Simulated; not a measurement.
**Two structures of LiY3: comparison of enthalpies under pressure**

Program: the Python package of the program. Level of theory: DFT PBE, plane waves, PAW. These are calculated values, not measurements.

## Step 1: The structure

LiY3 Fm-3m: Symmetry: Fm-3m, No. 225, cubic system. The conventional cell has a = 7.800 Å, b = 7.800 Å, c = 7.800 Å, α = 90.00°, β = 90.00°, γ = 90.00°. Li (site symmetry m-3m) has 8 Y at 3.38 Å as nearest neighbours. Y (site symmetry m-3m) is surrounded by 8 Y at 3.38 Å. Y (site symmetry -43m) has 4 Li at 3.38 Å and 4 Y at 3.38 Å as nearest neighbours.

LiY3 Pm-3m: It takes space group Pm-3m (No. 221, cubic). Conventional cell: a = 4.910 Å, b = 4.910 Å, c = 4.910 Å, α = 90.00°, β = 90.00°, γ = 90.00°. Li (site symmetry m-3m) has 12 Y at 3.47 Å as nearest neighbours. Around Y (site symmetry 4/mmm) lie 4 Li at 3.47 Å and 8 Y at 3.47 Å.

No structure file is read: the coordinates are typed or built in the script.

## Step 2: Script

File liy3_transition.py:

```python
'''Enthalpies of two structures of LiY3 under pressure.'''

import warnings

import dft as az
import numpy as np
import pandas as pd


def fe3al(first, second, a):
    return (
        az.Lattice.fcc(a)
        .space_group(225)
        .atom(first, (0, 0, 0))
        .atom(second, (0.5, 0.5, 0.5))
        .atom(second, (0.25, 0.25, 0.25))
        .primitive()
    )


def cu3au(a_site, b_site, a):
    return (
        az.Lattice.cubic(a)
        .space_group(221)
        .atom(a_site, (0, 0, 0))
        .atom(b_site, (0, 0.5, 0.5))
    )


def solve(name, crystal, pressure=0.0):
    calc = (
        crystal.calculation()
        .scf(tolerance=1e-08)
        .basis(550)
        .functional('pbe')
        .kpoints(spacing=0.33)
        .occupations('gaussian', width=0.1)
    )
    calc = calc.relax(force_tolerance=0.03, max_steps=60, cell=True, pressure=pressure)
    return calc.run(threads=1)


def volume_per_atom(outcome):
    return abs(np.linalg.det(outcome.lattice.cell_ang)) / len(outcome.lattice.sites)

warnings.simplefilter('ignore', az.DeckWarning)

phases = {}
phases['Fe3Al'] = fe3al('Li', 'Y', 7.8)
phases['Cu3Au'] = cu3au('Li', 'Y', 4.91)

# H = E + PV, with 1 eV per cubic angstrom equal to 160.2 GPa
pressures = [0, 15, 30, 45]
enthalpy, volume = {name: [] for name in phases}, {name: [] for name in phases}
for p in pressures:
    for name, crystal in phases.items():
        o = solve(name, crystal, pressure=p)
        volume[name].append(volume_per_atom(o))
        enthalpy[name].append(o.report['energy_sigma0_ev'] / len(o.lattice.sites) + p * volume[name][-1] / 160.21766)
gap = np.array(enthalpy['Cu3Au']) - np.array(enthalpy['Fe3Al'])
rows = [(p, va, vb, 1000 * d) for p, va, vb, d in zip(pressures, volume['Fe3Al'], volume['Cu3Au'], gap)]
print(pd.DataFrame(rows, columns=['P (GPa)', 'V Fe3Al (A^3/atom)', 'V Cu3Au (A^3/atom)', 'H(Cu3Au) - H(Fe3Al) (meV/atom)']).round(4).to_string(index=False))
crossings = [p0 - g0 * (p1 - p0) / (g1 - g0) for p0, p1, g0, g1 in zip(pressures, pressures[1:], gap, gap[1:]) if g0 * g1 < 0]
print('crossing near', [round(float(p), 1) for p in crossings], 'GPa') if crossings else print('no crossing in this range')
```

## Step 3: What the engine is handed

The package turns the script's settings into the engine's input (first run):

```yaml
crystal:
  lattice:
    bravais: fcc
    a: 7.8
  space_group: 225
  atoms:
    - { symbol: Li, position: [0.0, 0.0, 0.0] }
    - { symbol: "Y", position: [0.5, 0.5, 0.5] }
    - { symbol: "Y", position: [0.25, 0.25, 0.25] }
  reduce_to_primitive: true
basis:
  ecutwfc: 550.0
kpoints:
  mp_grid:
    kspacing: 0.33
hamiltonian:
  xc: pbe
scf:
  convergence:
    dr2_threshold: 1.0e-08
  occupations:
    method: gaussian
    width: 0.1
relax:
  f_tol: 0.03
  max_steps: 60
  cell:
    p_target: 0.0
```

## Step 4: Running it

Launch:

```bash
python liy3_transition.py
```

**Question.** How long does this script take on 1 thread of Arm Neoverse V2, shared host, and how much memory does it need?

About 76 s, with a peak of 0.54 GiB.
